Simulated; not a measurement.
# NbInSe4: a trial structure relaxed, part 2 of 2

Aim: relax a trial structure of NbInSe4 and see where it ends.

DFT PBE, scalar-relativistic, plane waves, PAW. Earlier steps stand in the parts before.

## Step 4: Full relaxation

The end of the coarse run is made exact in the group found at a tolerance of 0.06 Å and reduced to its primitive cell.

input.yaml

```yaml
crystal:
  lattice:
    - [0.0, 4.0867234843, 4.0867234843]
    - [4.0867234843, 0.0, 4.0867234843]
    - [4.0867234843, 4.0867234843, 0.0]
  atoms:
    - { symbol: Nb, position: [0.0, 0.0, 0.0], spin: 2.57 }
    - { symbol: In, position: [0.25, 0.25, 0.25] }
    - { symbol: Se, position: [0.1245381555, 0.6251539482, 0.6251539482] }
    - { symbol: Se, position: [0.6251539482, 0.1245381555, 0.6251539482] }
    - { symbol: Se, position: [0.6251539482, 0.6251539482, 0.1245381555] }
    - { symbol: Se, position: [0.6251539482, 0.6251539482, 0.6251539482] }
basis:
  ecutwfc: 420
kpoints:
  mp_grid: { grid: [8, 8, 8] }
hamiltonian:
  xc: pbe
scf:
  occupations: { method: gaussian, width: 0.1 }
output:
  forces: true
  stress: true
  eigenvalues: true
  populations: true
magnetization:
  spin_polarized: true
relax:
  adjacent_minimum: "off"
  f_tol: 0.01
  max_steps: 80
  cell: { stress_tol: 0.05 }
```

Started as:

```sh
> dft run input.yaml --threads 1 --pin off --max-ram 2560MiB --backend cpu --events-out ev --progress --plain --runs-dir out
```

Log:

```text
Warning: RAYON_NUM_THREADS=1 ignored (pool sized by the plan → 1); use --threads N
Engine: dft, aarch64-unknown-linux-gnu
Pseudopotentials: kind: paw
Pseudopotential: Nb, paw, valence charge 13, recommended cutoff 420 eV (normal), Nb.paw
Pseudopotential: In, paw, valence charge 13, recommended cutoff 420 eV (normal), In.paw
Pseudopotential: Se, paw, valence charge 16, recommended cutoff 420 eV (normal), Se.paw
Functional definition: PBE
  parameter kappa = 0.804
  parameter beta = 0.06672455060314922
  exchange = pbe_x(kappa = kappa, mu = beta*pi^2/3)
  correlation = pbe_c(beta = beta)
Crystal: 6 atoms, lattice volume = 136.507 Å³
Basis set: ecut = 420 eV, 2685 PW (Γ), exchange–correlation on 80×80×80 points (8 copies of the dense FFT grid, shifted against one another)
Bands: 56, of which v1, the nominal top of the filled ones, is band 45 counted from 1 (44 counted from 0)
Symmetry: 24 space group operations
Space group: F-43m (ITA 216), of the structure as read, at distance tolerance 5.1e-5 Å
Magnetic group: BNS 216.74 (UNI 1576), of the structure as read, at distance tolerance 5.1e-5 Å
k-points: 29 of 512 (time reversal used)
Non-local potential: Nb, projectors of the file, l = 0: 3, l = 1: 2, l = 2: 2, l = 3: 1
Non-local potential: In, projectors of the file, l = 0: 2, l = 1: 2, l = 2: 2, l = 3: 2
Non-local potential: Se, projectors of the file, l = 0: 2, l = 1: 2, l = 2: 3, l = 3: 1
PAW form: soft (Blöchl's): semilocal exchange-correlation on the pseudo side does not see the compensation charge
PAW one-centre angular grid: Nb, 590 points (default); XC on 64 Gauss nodes
PAW one-centre angular grid: In, 590 points (default); XC on 64 Gauss nodes
PAW one-centre angular grid: Se, 590 points (default); XC on 64 Gauss nodes
Initial density: superposition of atomic densities (chi_scale 0.1, normalization cell, long waves kept (reshape's long-wave potential 0.01 eV rms))
Starting moments: Σ|m| = 2.57 μB on 1 of 6 sites
Initial wavefunctions: pseudopotential atomic-orbital guess
Functional: x = pbe(κ = 0.804, μ = 0.2195149727645171), c = pbe(β = 0.06672455060314922)
SCF iter   1: F=—  HF=-32023.725183 eV  |F-HF|=—  |Δ(HF+E_count)|=         —  Δρ=2.05e-2 (↑2.05e-2 ↓1.96e-2)  dr2=6.80e0  dr2_m=6.39e-3  M=2.609 μB ∫|m|=2.676 μB  β_m=0.30  ethr=3.10e-3  ⟨swp⟩=8.0  Hψ=12532  notcnv=0
Mixer restart at iter 1: flushing history
preconditioner: auto → Kerker (q_TF=auto, 2.545 Å⁻¹)  [metal: Δε(μ)=0.036 eV  Ē_g=10.230 eV  σ=0.100 eV  W_gap=0.20  n_scr=26 (ndim 8)  ℏωp=20.6 eV  f_vac=0.000  D(μ)=5.74/eV (n_scr^D=58)]
spin=Collinear: Kerker preconditioning applied to the charge; magnetization (m = ρ↑ − ρ↓) channel mixes plain (no charge-response kernel on spin).
SCF iter   2: F=—  HF=-32023.010846 eV  |F-HF|=—  |Δ(HF+E_count)|=   7.14e-1  Δρ=1.44e-2 (↑1.44e-2 ↓1.33e-2)  dr2=3.15e0  dr2_m=5.73e-3  M=2.685 μB ∫|m|=2.807 μB  β_m=0.58  ethr=3.10e-3  ⟨swp⟩=2.0  Hψ=4232  notcnv=0  defer=122
SCF iter   3: F=—  HF=-32022.297516 eV  |F-HF|=—  |Δ(HF+E_count)|=   7.13e-1  Δρ=4.92e-3 (↑4.56e-3 ↓4.92e-3)  dr2=1.63e-1  dr2_m=2.86e-3  M=2.864 μB ∫|m|=3.137 μB  β_m=0.71  ethr=3.10e-3  ⟨swp⟩=2.0  Hψ=4140  notcnv=0  defer=129
SCF iter   4: F=—  HF=-32022.343967 eV  |F-HF|=—  |Δ(HF+E_count)|=         —  Δρ=2.74e-3 (↑1.61e-3 ↓2.74e-3)  dr2=4.32e-2  dr2_m=1.78e-3  M=2.942 μB ∫|m|=3.273 μB  β_m=0.71  ethr=1.82e-4  ⟨swp⟩=2.2  Hψ=5631  notcnv=0  defer=141
Mixer restart at iter 4: flushing history
SCF iter   5: F=—  HF=-32022.335948 eV  |F-HF|=—  |Δ(HF+E_count)|=   8.02e-3  Δρ=1.50e-3 (↑1.35e-3 ↓1.50e-3)  dr2=6.34e-3  dr2_m=1.60e-3  M=2.983 μB ∫|m|=3.344 μB  β_m=0.83  ethr=4.81e-5  ⟨swp⟩=2.6  Hψ=5847  notcnv=0  defer=144
SCF iter   6: F=—  HF=-32022.338361 eV  |F-HF|=—  |Δ(HF+E_count)|=   2.41e-3  Δρ=1.10e-3 (↑1.10e-3 ↓5.79e-4)  dr2=1.79e-3  dr2_m=7.31e-4  M=3.024 μB ∫|m|=3.412 μB  β_m=0.91  ethr=7.04e-6  ⟨swp⟩=2.0  Hψ=5786  notcnv=0  defer=144
SCF iter   7: F=—  HF=-32022.339613 eV  |F-HF|=—  |Δ(HF+E_count)|=   1.25e-3  Δρ=5.62e-4 (↑5.62e-4 ↓1.95e-4)  dr2=1.14e-3  dr2_m=1.27e-4  M=3.039 μB ∫|m|=3.442 μB  β_m=0.96  ethr=1.99e-6  ⟨swp⟩=2.0  Hψ=5827  notcnv=0  defer=144
SCF iter   8: F=—  HF=-32022.339501 eV  |F-HF|=—  |Δ(HF+E_count)|=   1.11e-4  Δρ=1.49e-4 (↑1.49e-4 ↓1.12e-4)  dr2=1.74e-4  dr2_m=4.96e-6  M=3.040 μB ∫|m|=3.449 μB  β_m=0.98  ethr=1.27e-6  ⟨swp⟩=2.5  Hψ=5892  notcnv=0  defer=144
SCF iter   9: F=—  HF=-32022.339526 eV  |F-HF|=—  |Δ(HF+E_count)|=   2.49e-5  Δρ=4.12e-5 (↑2.21e-5 ↓4.12e-5)  dr2=8.84e-6  dr2_m=4.57e-7  M=3.043 μB ∫|m|=3.455 μB  β_m=0.99  ethr=1.94e-7  ⟨swp⟩=1.8  Hψ=3451  notcnv=0  defer=144
SCF iter  10: F=—  HF=-32022.339530 eV  |F-HF|=—  |Δ(HF+E_count)|=   3.37e-6  Δρ=7.98e-6 (↑4.17e-6 ↓7.98e-6)  dr2=2.88e-7  dr2_m=1.80e-8  M=3.044 μB ∫|m|=3.458 μB  β_m=0.95  ethr=9.82e-9  ⟨swp⟩=2.0  Hψ=4484  notcnv=0  defer=144
SCF iter  11: F=—  HF=-32022.339530 eV  |F-HF|=—  |Δ(HF+E_count)|=   1.14e-7  Δρ=2.06e-6 (↑2.06e-6 ↓1.80e-6)  dr2=4.04e-8  dr2_m=9.85e-10  M=3.044 μB ∫|m|=3.459 μB  β_m=0.97  ethr=3.20e-10  ⟨swp⟩=2.0  Hψ=4442  notcnv=0  defer=144
SCF iter  12: F=-32022.339530 eV  HF=-32022.339530 eV  |F-HF|=4.37e-10  |Δ(HF+E_count)|=   5.00e-9  Δρ=4.58e-7 (↑3.08e-7 ↓4.58e-7)  dr2=1.25e-9  dr2_m=4.29e-11  M=3.044 μB ∫|m|=3.459 μB  ethr=4.49e-11  ⟨swp⟩=8.3  Hψ=11930  notcnv=0
SCF 1 converged in 12 iterations: F = -32022.339530 eV  dr2 = 1.25e-9
relax step   1: F+E_penalty+E_count = -32022.33952990 eV  Δ(F+E_penalty+E_count) = +0.000e0 eV  max|allowed force component| = 3.665e-2 eV/Å  Δτ_max = 0.0000 Å  P = -0.307 GPa  Ω = 136.507 Å³  (12 SCF iters, dr2 threshold 1.00e-7 eV, accepted)
[... 17 lines left out ...]
relax step   2: F+E_penalty+E_count = -32022.34089910 eV  Δ(F+E_penalty+E_count) = -1.369e-3 eV  max|allowed force component| = 1.645e-2 eV/Å  Δτ_max = 0.0069 Å  P = +0.047 GPa  Ω = 135.578 Å³  energy of the carried Pulay correction = +1.148e-4 eV  (9 SCF iters, dr2 threshold 2.35e-7 eV, accepted)
[... 14 lines left out ...]
relax step   3: F+E_penalty+E_count = -32022.34102132 eV  Δ(F+E_penalty+E_count) = -1.222e-4 eV  max|allowed force component| = 5.834e-4 eV/Å  Δτ_max = 0.0022 Å  P = +0.002 GPa  Ω = 135.695 Å³  energy of the carried Pulay correction = +1.003e-4 eV  (9 SCF iters, dr2 threshold 1.69e-8 eV, accepted)
[... 10 lines left out ...]
relax step   4: F+E_penalty+E_count = -32022.34092064 eV  Δ(F+E_penalty+E_count) = +1.007e-4 eV  max|allowed force component| = 5.837e-4 eV/Å  Δτ_max = 0.0000 Å  P = +0.002 GPa  Ω = 135.695 Å³  stress off target by 1.96e-3 GPa  SCF on the basis re-selected at this cell (its energy is not comparable with the rows above)  (5 SCF iters)
basis re-selected at this cell: Δ(F+E_penalty+E_count) = +1.007e-4 eV, ΔP = +0.000 GPa vs the last step (what re-selecting the basis moved, of the pressure what is left beyond the Pulay correction that the steps carried, after the strain that the cell walked since its last selection, with what the two solves' SCF thresholds leave and, on support functions, any second-order correction that the steps lacked; it is no measure of the basis error at this ecutwfc). This SCF's stress stands 1.96e-3 GPa from its target on what of the cell is left free (relax.cell.stress_tol is 5.00e-2 GPa) and its largest allowed force component is 5.84e-4 eV/Å (relax.f_tol is 1.00e-2 eV/Å): within both
SCF converged after 5 iterations
Magnetization: 3.0317 μB (46.5159 up, 43.4841 down)
Absolute magnetization: 3.4330 μB (∫|ρ↑−ρ↓|, with the PAW one-centre terms)
Spin contamination: 0.2393 ħ² per cell (⟨S²⟩ above its minimum at these occupations)
Per-site moments (μB) at R_I (Å): [(2.426460343644717, 1.3944993275033621), (0.08117351257911644, 1.3954875682250676), (-0.021040392378049885, 1.1850167522592185), (-0.02104039237804998, 1.1850167522592185), (-0.021040392378049697, 1.1850167522592185), (-0.02104039237804958, 1.1850167522592185)]
Free energy (F): -32022.340921 eV
Harris-Foulkes:  -32022.340921 eV  (|F-HF|=1.82e-11)
Internal energy: -32022.322457 eV  (E = F + TS)
E sigma→0 (E₀):  -32022.331689 eV
Entropy (-TS):   -0.018463 eV (-3.077 meV/atom)
Fermi energy:    11.427080 eV
--- Per-component energies (eV) ---
  E_band       = -1552.079289
  E_kinetic    = 1099.069004
  E_local      = -11026.368953  (includes V_loc(G=0)·N_el)
  E_nonlocal   = -1886.537331
  E_hartree    = 5248.704294
  E_xc         = -803.942613
  E_vxc        = -699.644698  (∫ρ·V_xc dr)
  E_paw        = -14873.640846  (= ΣΔE_a)
  E_vpaw       = 463.996465  (= ΣTr[D̂ρ^β])
  E_aug_tail   = -0.002351  (compensation charges beyond the density's cutoff)
  E_ewald      = -9779.603661
  E_smearing   = -0.018463  (= −TS)
  E_closure    = 0.000000  (closes the sum)
  Σ components = -32022.340921   (vs F -32022.340921, Δ=0.00e0)
--- Forces (eV/Å), atoms counted from 1 ---
  atom   1  Nb     0.00000000    -0.00000000     0.00000000
  atom   2  In    -0.00000000     0.00000000     0.00000000
  atom   3  Se     0.00058366    -0.00058366    -0.00058366
  atom   4  Se    -0.00058366     0.00058366    -0.00058366
  atom   5  Se    -0.00058366    -0.00058366     0.00058366
  atom   6  Se     0.00058366     0.00058366     0.00058366
  max |Σ_I F_I| component: 1.10e-16 eV/Å
--- Stress (GPa, compression-positive) ---
        0.001958       0.000000       0.000000
        0.000000       0.001958      -0.000000
        0.000000       0.000000       0.001958
  P = ⅓ Tr σ = 0.0020 GPa (0.020 kbar)
--- Band table (eV; the first three rows and the last of 58) ---
  k-point 0 ↑: bands = ["-44.7837", "-37.2877", "-37.2725", "-37.2725", "-37.2725", "-37.2546", "-37.2546", "-37.2507", "-37.2507", "-37.2507", "-37.2356", "-37.2356", "-37.2356", "-37.1677", "-37.1677", "-37.1677", "-37.1660", "-37.1660", "-37.1625", "-37.1625", "-37.1625", "-20.9310", "-20.9310", "-20.9310", "-4.5980", "-3.2379", "-3.2379", "-3.2379", "-3.2199", "-3.2199", "-1.0221", "-1.0221", "-1.0221", "3.4817", "5.5909", "5.5909", "5.5909", "6.6280", "6.8749", "6.8749", "10.6020", "10.6020", "10.6020", "11.8946", "11.8946", "12.2893", "12.2893", "12.2893", "12.5479", "12.5479", "12.5479", "12.9901", "13.4439", "13.4439", "13.4439", "19.1636"]
[... 3 lines left out ...]
--- Relaxed structure (3 steps of the walk, 3 accepted, 1 SCFs on fresh bases) ---
  F+E_penalty+E_count = -32022.34092064 eV   max|allowed force component| = 5.837e-4 eV/Å   (the final SCF, on the basis selected at the relaxed cell)
  cell:  # Å, volume = 135.6947 Å³
    - [-7.43924316802756e-33, 4.078598844112764, 4.078598844112764]
    - [4.078598844112764, -3.0062694994083976e-33, 4.078598844112764]
    - [4.078598844112764, 4.078598844112764, -6.216353880132619e-33]
  atoms:
    - { symbol: Nb, position: [4.421643959399576e-20, 4.421643959399683e-20, -3.537315167519636e-20] }
    - { symbol: In, position: [0.25, 0.25, 0.25] }
    - { symbol: Se, position: [0.1235388786771775, 0.625487040440941, 0.625487040440941] }
    - { symbol: Se, position: [0.625487040440941, 0.1235388786771775, 0.625487040440941] }
    - { symbol: Se, position: [0.625487040440941, 0.625487040440941, 0.1235388786771775] }
    - { symbol: Se, position: [0.625487040440941, 0.625487040440941, 0.625487040440941] }
--- Löwdin populations: 6 sites ---
  site symbol       q [e]    m [muB]
     0     Nb     12.5316     2.9052
     1     In     13.0730     0.1687
     2     Se     16.0187    -0.0273
     3     Se     16.0187    -0.0273
     4     Se     16.0187    -0.0273
     5     Se     16.0187    -0.0273
  spilling = 0.003562 (of n_electrons = 90.000000)
```

It took 3.8 min on 1 thread of Arm Neoverse V1, shared host; peak memory 0.61 GiB.

Relaxation path:

| step | E - E(step 1) (eV/cell) | largest force component (eV/Å) | pressure (GPa) | volume (Å³) |
| --- | --- | --- | --- | --- |
| 1 | 0.0000 | 0.0366 | -0.31 | 136.51 |
| 2 | -0.0014 | 0.0164 | 0.05 | 135.58 |
| 3 | -0.0015 | 0.0006 | 0.00 | 135.69 |
| 4 | -0.0014 | 0.0006 | 0.00 | 135.69 |

Step 1 is the start. Step 4 repeats the geometry before it on a plane-wave basis chosen anew for that cell, so its energy need not be comparable with the rows above.

Lengths and angles in the start's conventional setting:

|  | before | after | change |
| --- | --- | --- | --- |
| a (Å) | 8.173 | 8.157 | -0.2 % |
| b (Å) | 8.173 | 8.157 | -0.2 % |
| c (Å) | 8.173 | 8.157 | -0.2 % |
| volume (Å³/atom) | 22.75 | 22.62 | -0.6 % |
| shortest distance (Å) | 2.886 | 2.873 | -0.5 % |
| space group (0.01 Å) | F-43m | F-43m | same |

Forces and stress were held to the start's 24 operations: a distortion of lower symmetry was not tested.

By site:

```csv
atom,moment in the atom's sphere (μB),Löwdin electrons
Nb1,2.43,12.53
In2,0.08,13.07
Se3,-0.02,16.02
Se4,-0.02,16.02
Se5,-0.02,16.02
Se6,-0.02,16.02
```

The Löwdin counts miss 0.32 of the 90 electrons, which the atomic orbitals do not span, so they are no charges.

## Step 5: Outcome

What follows sums up all 2 parts. Changes of volume or cell count from the first structure of part 1.

```
                              quantity                                                                      value
symmetry at the end (tolerance 0.05 Å)                                                space group F-43m (No. 216)
                     conventional cell  a = 8.157 Å, b = 8.157 Å, c = 8.157 Å, α = 90.00°, β = 90.00°, γ = 90.00°
                                volume                                                              22.62 Å³/atom
              energy over the elements                                                              +0.69 eV/atom
                       gap on the mesh                                                               none (metal)
                          total moment                                                               3.03 μB/cell
```

In words: The space group F-43m (No. 216) is kept, and the volume per atom shrinks by 30.8 % from the first guess. The formation energy is positive, so the separate elements lie lower. No finished test with a distortion of lower symmetry is shown, so the end may be a saddle point. Other magnetic orders were not searched.
